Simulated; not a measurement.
**TaC3: from a guess to a relaxed structure**

Aim: relax a trial structure of TaC3 and see where it ends.

Program: an electronic-structure code. Level of theory: DFT PBE, scalar-relativistic, plane waves, PAW. These are calculated values, not measurements.

## Step 1: The structure to begin with

The structure is cubic, space group Pm-3n (No. 223). Conventional cell: a = 4.844 Å, b = 4.844 Å, c = 4.844 Å, α = 90.00°, β = 90.00°, γ = 90.00°. Ta (site symmetry m-3) is surrounded by 12 C at 2.71 Å. Around C (site symmetry -4m2) lie 2 C at 2.42 Å and 4 Ta at 2.71 Å.

Coordinates:

```xyz
8
Lattice="4.8444 0.0000 0.0000 0.0000 4.8444 0.0000 0.0000 0.0000 4.8444" Properties=species:S:1:pos:R:3 pbc="T T T"
Ta    0.0000    0.0000    0.0000
Ta    2.4222    2.4222    2.4222
C     1.2111    0.0000    2.4222
C     2.4222    3.6333    0.0000
C     3.6333    0.0000    2.4222
C     2.4222    1.2111    0.0000
C     0.0000    2.4222    3.6333
C     0.0000    2.4222    1.2111
```

Recipe of the guess: species swapped into a database cell of Cr3Os (Pm-3n, No. 223), with C on the Cr sites and Ta on the Os sites. The dimensions are guesses.

## Step 2: Probe: one point on a coarse mesh

Contents of input.yaml:

```yaml
crystal:
  lattice:
    - [4.84437735, 0.0, 0.0]
    - [0.0, 4.84437735, 0.0]
    - [0.0, 0.0, 4.84437735]
  atoms:
    - { symbol: Ta, position: [0.0, 0.0, 0.0] }
    - { symbol: Ta, position: [0.5, 0.5, 0.5] }
    - { symbol: C, position: [0.25, 0.0, 0.5] }
    - { symbol: C, position: [0.5, 0.75, 0.0] }
    - { symbol: C, position: [0.75, 0.0, 0.5] }
    - { symbol: C, position: [0.5, 0.25, 0.0] }
    - { symbol: C, position: [0.0, 0.5, 0.75] }
    - { symbol: C, position: [0.0, 0.5, 0.25] }
basis:
  ecutwfc: 420
kpoints:
  mp_grid: { grid: [4, 4, 4] }
hamiltonian:
  xc: pbe
scf:
  occupations: { method: gaussian, width: 0.1 }
  lower_state_search: "off"
output:
  forces: true
  stress: true
  eigenvalues: true
```

Launch:

```sh
$ dft run input.yaml --threads 1 --pin off --max-ram 2560MiB --backend cpu --events-out ev --progress --plain --runs-dir out
```

What it wrote, cut to the lines that bear on the results:

```text
Warning: RAYON_NUM_THREADS=1 ignored (pool sized by the plan → 1); use --threads N
[...]
Pseudopotentials: kind: paw
Pseudopotential: Ta, paw, valence charge 13, recommended cutoff 420 eV (normal), Ta.paw
Pseudopotential: C, paw, valence charge 4, recommended cutoff 420 eV (normal), C.paw
Functional definition: PBE
[...]
Crystal: 8 atoms, lattice volume = 113.688 Å³
Basis set: ecut = 420 eV, 2205 PW (Γ), exchange–correlation on 72×72×72 points (8 copies of the dense FFT grid, shifted against one another)
Bands: 33, of which v1, the nominal top of the filled ones, is band 25 counted from 1 (24 counted from 0)
Symmetry: 48 space group operations
Space group: Pm-3n (ITA 223), of the structure as read, at distance tolerance 4.8e-5 Å
k-points: 10 of 64
[...]
SCF iter   1: F=—  HF=-21345.539926 eV  |F-HF|=—  |Δ(HF+E_count)|=         —  Δρ=5.28e-3  dr2=1.97e-2  ethr=1.77e-3  ⟨swp⟩=4.1  Hψ=1296  notcnv=0
[...]
SCF iter   6: F=-21345.544574 eV  HF=-21345.544574 eV  |F-HF|=2.96e-9  |Δ(HF+E_count)|=   9.00e-8  Δρ=2.16e-6  dr2=3.48e-9  ethr=2.00e-10  ⟨swp⟩=7.9  Hψ=1267  notcnv=0
[...]
SCF converged after 6 iterations
Free energy (F): -21345.544574 eV
[...]
E sigma→0 (E₀):  -21345.512374 eV
Entropy (-TS):   -0.064399 eV (-8.050 meV/atom)
Fermi energy:    8.347485 eV
[...]
--- Forces (eV/Å), atoms counted from 1 ---
  atom   1  Ta     0.00000000     0.00000000     0.00000000
  atom   2  Ta     0.00000000    -0.00000000     0.00000000
  atom   3  C      0.00000000    -0.00000000     0.00000000
  atom   4  C      0.00000000     0.00000000     0.00000000
  atom   5  C      0.00000000     0.00000000     0.00000000
  atom   6  C     -0.00000000    -0.00000000     0.00000000
  atom   7  C     -0.00000000     0.00000000     0.00000000
  atom   8  C     -0.00000000     0.00000000     0.00000000
[...]
--- Stress (GPa, compression-positive) ---
      -45.644843       0.000000      -0.000000
        0.000000     -45.644843      -0.000000
       -0.000000       0.000000     -45.644843
  P = ⅓ Tr σ = -45.6448 GPa (-456.448 kbar)
--- Band table (eV; the first three rows and the last of 10) ---
[...]
```

It took 3.7 s on 1 thread of Intel Xeon Platinum 8259CL at 2.50GHz (Skylake/Cascade Lake), shared host; peak memory 0.41 GiB.

Read-out: pressure -45.6 GPa, largest force 0.00 eV/Å, gap on this mesh none (metal). A cheap, loose relaxation comes first.

## Step 3: A loose first relaxation

input.yaml, as its differences from that of step 2:

```diff
@@ -27 +27,6 @@
   eigenvalues: true
+relax:
+  adjacent_minimum: "off"
+  f_tol: 0.04
+  max_steps: 70
+  cell: { stress_tol: 0.4 }
```

Launch:

```sh
$ dft run input.yaml --threads 1 --pin off --max-ram 2560MiB --backend cpu --events-out ev --progress --plain --runs-dir out
```

What it wrote:

```text
Warning: RAYON_NUM_THREADS=1 ignored (pool sized by the plan → 1); use --threads N
Engine: dft, x86_64-unknown-linux-gnu
[... 4 set-up lines as earlier in the session ...]
  parameter kappa = 0.804
  parameter beta = 0.06672455060314922
  exchange = pbe_x(kappa = kappa, mu = beta*pi^2/3)
  correlation = pbe_c(beta = beta)
Crystal: 8 atoms, lattice volume = 113.688 Å³
Basis set: ecut = 420 eV, 2205 PW (Γ), exchange–correlation on 72×72×72 points (8 copies of the dense FFT grid, shifted against one another)
Bands: 33, of which v1, the nominal top of the filled ones, is band 25 counted from 1 (24 counted from 0)
[... 2 set-up lines as earlier in the session ...]
k-points: 10 of 64
Non-local potential: Ta, projectors of the file, l = 0: 3, l = 1: 2, l = 2: 2, l = 3: 1
Non-local potential: C, projectors of the file, l = 0: 2, l = 1: 2, l = 2: 1
PAW form: soft (Blöchl's): semilocal exchange-correlation on the pseudo side does not see the compensation charge
PAW one-centre angular grid: Ta, 590 points (default); XC on 64 Gauss nodes
PAW one-centre angular grid: C, 110 points (default); XC on 64 Gauss nodes
Initial density: superposition of atomic densities (neutral atoms: chi_scale 0, normalization atom), corrected by the library's trained network
Initial wavefunctions: pseudopotential atomic-orbital guess
Functional: x = pbe(κ = 0.804, μ = 0.2195149727645171), c = pbe(β = 0.06672455060314922)
SCF iter   1: F=—  HF=-21345.539926 eV  |F-HF|=—  |Δ(HF+E_count)|=         —  Δρ=5.28e-3  dr2=1.97e-2  ethr=1.77e-3  ⟨swp⟩=4.1  Hψ=1296  notcnv=0
preconditioner: auto → Kerker (q_TF=auto, 2.379 Å⁻¹)  [metal: Δε(μ)=0.038 eV  Ē_g=5.932 eV  σ=0.100 eV  W_gap=0.21  n_scr=26 (ndim 8)  ℏωp=20.3 eV  f_vac=0.000  D(μ)=12.76/eV (n_scr^D=178)]
SCF iter   2: F=—  HF=-21345.542773 eV  |F-HF|=—  |Δ(HF+E_count)|=   2.85e-3  Δρ=2.88e-3  dr2=4.07e-3  ethr=3.94e-5  ⟨swp⟩=1.1  Hψ=411  notcnv=0
SCF iter   3: F=—  HF=-21345.544588 eV  |F-HF|=—  |Δ(HF+E_count)|=   1.82e-3  Δρ=4.72e-4  dr2=2.47e-4  ethr=8.15e-6  ⟨swp⟩=2.6  Hψ=501  notcnv=0
SCF iter   4: F=—  HF=-21345.544614 eV  |F-HF|=—  |Δ(HF+E_count)|=   2.57e-5  Δρ=1.10e-4  dr2=7.27e-6  ethr=4.94e-7  ⟨swp⟩=2.1  Hψ=438  notcnv=0
SCF iter   5: F=—  HF=-21345.544573 eV  |F-HF|=—  |Δ(HF+E_count)|=   4.01e-5  Δρ=1.27e-5  dr2=1.49e-7  ethr=1.45e-8  ⟨swp⟩=2.5  Hψ=502  notcnv=0
SCF iter   6: F=-21345.544574 eV  HF=-21345.544574 eV  |F-HF|=2.96e-9  |Δ(HF+E_count)|=   9.00e-8  Δρ=2.16e-6  dr2=3.48e-9  ethr=2.00e-10  ⟨swp⟩=7.9  Hψ=1267  notcnv=0
SCF 1 converged in 6 iterations: F = -21345.544574 eV  dr2 = 3.48e-9
relax step   1: F+E_penalty+E_count = -21345.54457351 eV  Δ(F+E_penalty+E_count) = +0.000e0 eV  max|allowed force component| = 3.585e-17 eV/Å  Δτ_max = 0.0000 Å  P = -45.645 GPa  Ω = 113.688 Å³  (6 SCF iters, dr2 threshold 1.00e-7 eV, accepted)
Crystal: 8 atoms, lattice volume = 97.858 Å³
Basis set: ecut = 420 eV, 1935 PW (Γ), exchange–correlation on 72×72×72 points (8 copies of the dense FFT grid, shifted against one another)
Initial density: handed on by an earlier stage of this run
Initial wavefunctions: those handed on with the density
iter 1 solved again at ethr=7.23e-5 eV; its pass at ethr=3.10e-3 eV (dr2=3.62e-2 eV) is discarded
SCF iter   1: F=—  HF=-21350.009782 eV  |F-HF|=—  |Δ(HF+E_count)|=         —  Δρ=7.33e-3  dr2=3.59e-2  ethr=7.23e-5  ⟨swp⟩=1.2  Hψ=1986  notcnv=0
preconditioner: auto → Kerker (q_TF=auto, 2.439 Å⁻¹)  [metal: Δε(μ)=0.058 eV  Ē_g=6.639 eV  σ=0.100 eV  W_gap=0.31  n_scr=26 (ndim 8)  ℏωp=21.9 eV  f_vac=0.000  D(μ)=10.12/eV (n_scr^D=146)]
SCF iter   2: F=—  HF=-21350.006117 eV  |F-HF|=—  |Δ(HF+E_count)|=   3.67e-3  Δρ=3.86e-3  dr2=9.91e-3  ethr=7.18e-5  ⟨swp⟩=1.3  Hψ=386  notcnv=0
SCF iter   3: F=—  HF=-21350.004867 eV  |F-HF|=—  |Δ(HF+E_count)|=   1.25e-3  Δρ=7.21e-4  dr2=4.51e-4  ethr=1.98e-5  ⟨swp⟩=2.1  Hψ=495  notcnv=0
SCF iter   4: F=—  HF=-21350.004894 eV  |F-HF|=—  |Δ(HF+E_count)|=   2.71e-5  Δρ=1.69e-4  dr2=2.33e-5  ethr=9.03e-7  ⟨swp⟩=2.2  Hψ=506  notcnv=0
iter 5 did not close the SCF: its close was put off for the readings that it lacked (scf_convergence_deferred on its scf_iter line)
SCF iter   5: F=-21350.004904 eV  HF=-21350.004904 eV  |F-HF|=2.32e-7  |Δ(HF+E_count)|=   1.01e-5  Δρ=2.33e-5  dr2=3.73e-7  ethr=4.65e-8  ⟨swp⟩=2.7  Hψ=513  notcnv=0
SCF iter   6: F=-21350.004904 eV  HF=-21350.004904 eV  |F-HF|=3.20e-9  |Δ(HF+E_count)|=   2.66e-7  Δρ=3.62e-6  dr2=1.31e-8  ethr=7.46e-10  ⟨swp⟩=3.4  Hψ=1235  notcnv=0
SCF 2 converged in 6 iterations: F = -21350.004904 eV  dr2 = 1.31e-8
relax step   2: F+E_penalty+E_count = -21350.00490446 eV  Δ(F+E_penalty+E_count) = -4.460e0 eV  max|allowed force component| = 1.359e-16 eV/Å  Δτ_max = 0.0000 Å  P = -42.888 GPa  Ω = 97.858 Å³  energy of the carried Pulay correction = +2.804e-2 eV  (6 SCF iters, dr2 threshold 8.00e-7 eV, accepted)
Crystal: 8 atoms, lattice volume = 83.571 Å³
Basis set: ecut = 420 eV, 1647 PW (Γ), exchange–correlation on 72×72×72 points (8 copies of the dense FFT grid, shifted against one another)
iter 1 solved again at ethr=1.02e-4 eV; its pass at ethr=3.10e-3 eV (dr2=5.10e-2 eV) is discarded
SCF iter   1: F=—  HF=-21353.401115 eV  |F-HF|=—  |Δ(HF+E_count)|=         —  Δρ=9.26e-3  dr2=5.01e-2  ethr=1.02e-4  ⟨swp⟩=1.2  Hψ=1979  notcnv=0
preconditioner: auto → Kerker (q_TF=auto, 2.504 Å⁻¹)  [metal: Δε(μ)=0.032 eV  Ē_g=7.481 eV  σ=0.100 eV  W_gap=0.18  n_scr=26 (ndim 8)  ℏωp=23.7 eV  f_vac=0.000  D(μ)=5.13/eV (n_scr^D=56)]
SCF iter   2: F=—  HF=-21353.394381 eV  |F-HF|=—  |Δ(HF+E_count)|=   6.73e-3  Δρ=5.08e-3  dr2=1.60e-2  ethr=1.00e-4  ⟨swp⟩=1.0  Hψ=330  notcnv=0
SCF iter   3: F=—  HF=-21353.390584 eV  |F-HF|=—  |Δ(HF+E_count)|=   3.80e-3  Δρ=7.80e-4  dr2=4.43e-4  ethr=3.21e-5  ⟨swp⟩=2.7  Hψ=541  notcnv=0
SCF iter   4: F=—  HF=-21353.390638 eV  |F-HF|=—  |Δ(HF+E_count)|=   5.39e-5  Δρ=1.78e-4  dr2=2.06e-5  ethr=8.87e-7  ⟨swp⟩=2.3  Hψ=503  notcnv=0
iter 5 did not close the SCF: its close was put off for the readings that it lacked (scf_convergence_deferred on its scf_iter line)
SCF iter   5: F=-21353.390645 eV  HF=-21353.390645 eV  |F-HF|=1.78e-7  |Δ(HF+E_count)|=   7.00e-6  Δρ=2.53e-5  dr2=3.37e-7  ethr=4.12e-8  ⟨swp⟩=2.3  Hψ=449  notcnv=0
SCF iter   6: F=-21353.390645 eV  HF=-21353.390645 eV  |F-HF|=1.24e-9  |Δ(HF+E_count)|=   1.98e-7  Δρ=3.72e-6  dr2=9.14e-9  ethr=6.75e-10  ⟨swp⟩=3.1  Hψ=1280  notcnv=0
SCF 3 converged in 6 iterations: F = -21353.390645 eV  dr2 = 9.14e-9
relax step   3: F+E_penalty+E_count = -21353.39064541 eV  Δ(F+E_penalty+E_count) = -3.386e0 eV  max|allowed force component| = 2.220e-16 eV/Å  Δτ_max = 0.0000 Å  P = -29.737 GPa  Ω = 83.571 Å³  energy of the carried Pulay correction = +5.724e-2 eV  (6 SCF iters, dr2 threshold 8.00e-7 eV, accepted)
[... 12 lines left out ...]
relax step   4: F+E_penalty+E_count = -21354.65174878 eV  Δ(F+E_penalty+E_count) = -1.261e0 eV  max|allowed force component| = 2.455e-16 eV/Å  Δτ_max = 0.0000 Å  P = +4.231 GPa  Ω = 70.766 Å³  energy of the carried Pulay correction = +8.725e-2 eV  (6 SCF iters, dr2 threshold 8.00e-7 eV, accepted)
[... 13 lines left out ...]
relax step   5: F+E_penalty+E_count = -21354.66304913 eV  Δ(F+E_penalty+E_count) = -1.130e-2 eV  max|allowed force component| = 1.775e-16 eV/Å  Δτ_max = 0.0000 Å  P = -0.037 GPa  Ω = 71.850 Å³  energy of the carried Pulay correction = +8.455e-2 eV  (6 SCF iters, dr2 threshold 8.00e-7 eV, accepted)
[... 12 lines left out ...]
relax step   6: F+E_penalty+E_count = -21354.64805775 eV  Δ(F+E_penalty+E_count) = +1.499e-2 eV  max|allowed force component| = 1.769e-16 eV/Å  Δτ_max = 0.0000 Å  P = -0.422 GPa  Ω = 71.850 Å³  stress off target by 4.22e-1 GPa  SCF on the basis re-selected at this cell (its energy is not comparable with the rows above)  (6 SCF iters)
[... 14 lines left out ...]
relax step   7: F+E_penalty+E_count = -21354.64845914 eV  Δ(F+E_penalty+E_count) = -4.014e-4 eV  max|allowed force component| = 1.978e-16 eV/Å  Δτ_max = 0.0000 Å  P = -0.005 GPa  Ω = 71.742 Å³  energy of the carried Pulay correction = +2.566e-4 eV  (6 SCF iters, dr2 threshold 4.45e-7 eV, accepted)
iter 1 solved again at ethr=1.72e-8 eV; its pass at ethr=3.10e-3 eV (dr2=8.62e-6 eV) is discarded
SCF iter   1: F=—  HF=-21354.648364 eV  |F-HF|=—  |Δ(HF+E_count)|=         —  Δρ=2.27e-6  dr2=4.19e-10  ethr=1.72e-8  ⟨swp⟩=3.7  Hψ=2311  notcnv=0
eigensolver tolerance schedule: the retry pair's looser diagonalisation over-reported the residual by 20593.28 of it (diagonalisation noise at 0.13 of the residual, at the tolerance the schedule requests for it); recorded, not acted on — ethr = c·dr2/N_el stays at c = 1.0e-1
SCF iter   2: F=—  HF=-21354.648392 eV  |F-HF|=—  |Δ(HF+E_count)|=   2.80e-5  Δρ=1.28e-6  dr2=1.98e-10  ethr=1.00e-12  ⟨swp⟩=3.0  Hψ=779  notcnv=0
iter 3 did not close the SCF: its close was put off for the readings that it lacked (scf_convergence_deferred on its scf_iter line)
SCF iter   3: F=-21354.648392 eV  HF=-21354.648392 eV  |F-HF|=9.09e-11  |Δ(HF+E_count)|=  5.02e-10  Δρ=4.87e-7  dr2=2.13e-11  ethr=1.00e-12  ⟨swp⟩=1.3  Hψ=386  notcnv=0
iter 4 did not close the SCF: its close was put off for the readings that it lacked (scf_convergence_deferred on its scf_iter line)
SCF iter   4: F=-21354.648392 eV  HF=-21354.648392 eV  |F-HF|=3.64e-12  |Δ(HF+E_count)|=  9.46e-11  Δρ=3.38e-8  dr2=5.31e-13  ethr=1.00e-12  ⟨swp⟩=1.0  Hψ=330  notcnv=0
iter 5 did not close the SCF: its close was put off for the readings that it lacked (scf_convergence_deferred on its scf_iter line)
SCF iter   5: F=-21354.648392 eV  HF=-21354.648392 eV  |F-HF|=3.64e-12  |Δ(HF+E_count)|=  7.28e-12  Δρ=1.36e-8  dr2=7.18e-14  ethr=1.00e-12  ⟨swp⟩=1.0  Hψ=330  notcnv=0
iter 6 did not close the SCF: its close was put off for the readings that it lacked (scf_convergence_deferred on its scf_iter line)
SCF iter   6: F=-21354.648392 eV  HF=-21354.648392 eV  |F-HF|=1.09e-11  |Δ(HF+E_count)|=  7.28e-12  Δρ=6.45e-9  dr2=1.65e-14  ethr=1.00e-12  ⟨swp⟩=1.0  Hψ=330  notcnv=0
SCF iter   7: F=-21354.648392 eV  HF=-21354.648392 eV  |F-HF|=1.09e-11  |Δ(HF+E_count)|=  1.46e-11  Δρ=3.19e-9  dr2=3.34e-15  ethr=1.00e-12  ⟨swp⟩=1.6  Hψ=756  notcnv=0
SCF 8 converged in 7 iterations: F = -21354.648392 eV  dr2 = 3.34e-15
relax step   8: F+E_penalty+E_count = -21354.64839200 eV  Δ(F+E_penalty+E_count) = +6.714e-5 eV  max|allowed force component| = 2.640e-16 eV/Å  Δτ_max = 0.0000 Å  P = -0.008 GPa  Ω = 71.742 Å³  stress off target by 7.60e-3 GPa  SCF on the basis re-selected at this cell (its energy is not comparable with the rows above)  (7 SCF iters)
basis re-selected at this cell: Δ(F+E_penalty+E_count) = +6.714e-5 eV, ΔP = -0.003 GPa vs the last step (what re-selecting the basis moved, of the pressure what is left beyond the Pulay correction that the steps carried, after the strain that the cell walked since its last selection, with what the two solves' SCF thresholds leave and, on support functions, any second-order correction that the steps lacked; it is no measure of the basis error at this ecutwfc). This SCF's stress stands 7.60e-3 GPa from its target on what of the cell is left free (relax.cell.stress_tol is 4.00e-1 GPa) and its largest allowed force component is 2.64e-16 eV/Å (relax.f_tol is 4.00e-2 eV/Å): within both
SCF converged after 7 iterations
Free energy (F): -21354.648392 eV
Harris-Foulkes:  -21354.648392 eV  (|F-HF|=1.09e-11)
Internal energy: -21354.631745 eV  (E = F + TS)
E sigma→0 (E₀):  -21354.640068 eV
Entropy (-TS):   -0.016647 eV (-2.081 meV/atom)
Fermi energy:    15.654545 eV
--- Per-component energies (eV) ---
  E_band       = -96.546397
  E_kinetic    = 1231.780878
  E_local      = -1376.724256  (includes V_loc(G=0)·N_el)
  E_nonlocal   = 195.134194
  E_hartree    = 435.107398
  E_xc         = -720.243425
  E_vxc        = -759.045658  (∫ρ·V_xc dr)
  E_paw        = -17382.014454  (= ΣΔE_a)
  E_vpaw       = -257.906861  (= ΣTr[D̂ρ^β])
  E_aug_tail   = 0.000510  (compensation charges beyond the density's cutoff)
  E_ewald      = -3737.672590
  E_smearing   = -0.016647  (= −TS)
  E_closure    = 0.000000  (closes the sum)
  Σ components = -21354.648392   (vs F -21354.648392, Δ=0.00e0)
--- Forces (eV/Å), atoms counted from 1 ---
  atom   1  Ta    -0.00000000    -0.00000000     0.00000000
  atom   2  Ta     0.00000000     0.00000000     0.00000000
  atom   3  C      0.00000000    -0.00000000     0.00000000
  atom   4  C     -0.00000000     0.00000000    -0.00000000
  atom   5  C     -0.00000000     0.00000000    -0.00000000
  atom   6  C      0.00000000    -0.00000000     0.00000000
  atom   7  C      0.00000000     0.00000000    -0.00000000
  atom   8  C     -0.00000000    -0.00000000     0.00000000
  max |Σ_I F_I| component: 1.23e-16 eV/Å
--- Stress (GPa, compression-positive) ---
       -0.007598      -0.000000       0.000000
       -0.000000      -0.007598       0.000000
        0.000000       0.000000      -0.007598
  P = ⅓ Tr σ = -0.0076 GPa (-0.076 kbar)
--- Band table (eV; the first three rows and the last of 10) ---
  k-point 0: bands = ["-52.0219", "-52.0116", "-18.6690", "-18.6690", "-18.6690", "-18.5436", "-18.5436", "-18.5436", "-0.3192", "3.8354", "3.8354", "8.2513", "8.2513", "8.2513", "9.5954", "9.5954", "11.0086", "11.2854", "11.2854", "11.2854", "12.1649", "12.1649", "12.1649", "14.9210", "14.9210", "14.9210", "16.9647", "16.9647", "16.9647", "21.1342", "21.1342", "22.5027", "22.5027"]
  k-point 1: bands = ["-52.0202", "-52.0130", "-18.6680", "-18.6498", "-18.6498", "-18.5797", "-18.5612", "-18.5612", "0.2449", "3.3229", "4.2502", "7.1246", "8.1083", "8.1083", "8.7701", "10.0040", "10.0040", "10.0874", "11.6810", "12.3925", "14.1204", "14.1379", "14.1379", "14.1789", "14.4057", "15.4739", "15.4739", "17.0876", "17.0876", "21.0220", "21.2689", "21.6767", "21.6767"]
  k-point 2: bands = ["-52.0165", "-52.0165", "-18.6413", "-18.6413", "-18.6051", "-18.6051", "-18.6043", "-18.6043", "1.7174", "1.7174", "5.4526", "5.4526", "7.9772", "7.9772", "9.4298", "9.4298", "9.9757", "9.9757", "12.4885", "12.4885", "12.7750", "12.7750", "15.4122", "15.4122", "16.2612", "16.2612", "17.5632", "17.5632", "17.8317", "17.8317", "19.4844", "19.4844", "21.7590"]
  k-point 9: bands = ["-52.0159", "-52.0159", "-18.6360", "-18.6360", "-18.6360", "-18.6360", "-18.6360", "-18.6360", "4.5397", "4.5397", "4.5397", "4.5397", "4.5397", "4.5397", "9.0771", "9.0771", "13.5287", "13.5287", "13.5287", "13.5287", "15.2868", "15.2868", "15.2868", "15.2868", "15.2868", "15.2868", "16.1082", "16.1082", "16.1082", "16.1082", "16.1082", "16.1082", "21.8442"]
--- Relaxed structure (6 steps of the walk, 6 accepted, 2 SCFs on fresh bases) ---
  F+E_penalty+E_count = -21354.64839200 eV   max|allowed force component| = 2.640e-16 eV/Å   (the final SCF, on the basis selected at the relaxed cell)
  cell:  # Å, volume = 71.7416 Å³
    - [4.155184690893089, 8.721854617941153e-34, -5.3203814713697384e-33]
    - [-1.5497717521241034e-34, 4.155184690893089, 0.0]
    - [-5.3203814713697384e-33, 0.0, 4.155184690893089]
  atoms:
    - { symbol: Ta, position: [2.694238013607699e-35, 8.146612210464346e-36, 1.3135522468024325e-35] }
    - { symbol: Ta, position: [0.49999999999999994, 0.49999999999999994, 0.49999999999999994] }
    - { symbol: C, position: [0.24999999999999997, -8.006198004771675e-35, 0.49999999999999994] }
    - { symbol: C, position: [0.49999999999999994, 0.7499999999999999, 7.95896188949264e-36] }
    - { symbol: C, position: [0.7499999999999999, -5.687098865589451e-35, 0.49999999999999994] }
    - { symbol: C, position: [0.49999999999999994, 0.24999999999999997, 2.7836954511054575e-35] }
    - { symbol: C, position: [1.0065660277436927e-34, 0.49999999999999994, 0.7499999999999999] }
    - { symbol: C, position: [1.031413518520644e-34, 0.49999999999999994, 0.24999999999999997] }
```

Run time: 28 s. Hardware: 1 thread of Intel Xeon Platinum 8259CL at 2.50GHz (Skylake/Cascade Lake), shared host; peak memory 0.44 GiB.

The steps of the relaxation:

| step | energy from step 1 (eV/cell) | largest force component (eV/Å) | pressure (GPa) | volume (Å³) |
| --- | --- | --- | --- | --- |
| 1 | 0.0000 | 0.0000 | -45.64 | 113.69 |
| 2 | -4.4603 | 0.0000 | -42.89 | 97.86 |
| 3 | -7.8461 | 0.0000 | -29.74 | 83.57 |
| 4 | -9.1072 | 0.0000 | 4.23 | 70.77 |
| 5 | -9.1185 | 0.0000 | -0.04 | 71.85 |
| 6 | -9.1035 | 0.0000 | -0.42 | 71.85 |
| 7 | -9.1039 | 0.0000 | 0.00 | 71.74 |
| 8 | -9.1038 | 0.0000 | -0.01 | 71.74 |

Step 1 is the start. Steps 6, 8 each repeat the geometry before them on a plane-wave basis chosen anew, so the energy can jump there without any move.

|  | before | after | change |
| --- | --- | --- | --- |
| a (Å) | 4.844 | 4.155 | -14.2 % |
| b (Å) | 4.844 | 4.155 | -14.2 % |
| c (Å) | 4.844 | 4.155 | -14.2 % |
| volume (Å³/atom) | 14.21 | 8.97 | -36.9 % |
| shortest distance (Å) | 2.422 | 2.078 | -14.2 % |
| space group (0.01 Å) | Pm-3n | Pm-3n | same |

The run keeps the 48 symmetry operations of the start, so it could not have lowered the symmetry.

(Part 1 of 2 ends here.)
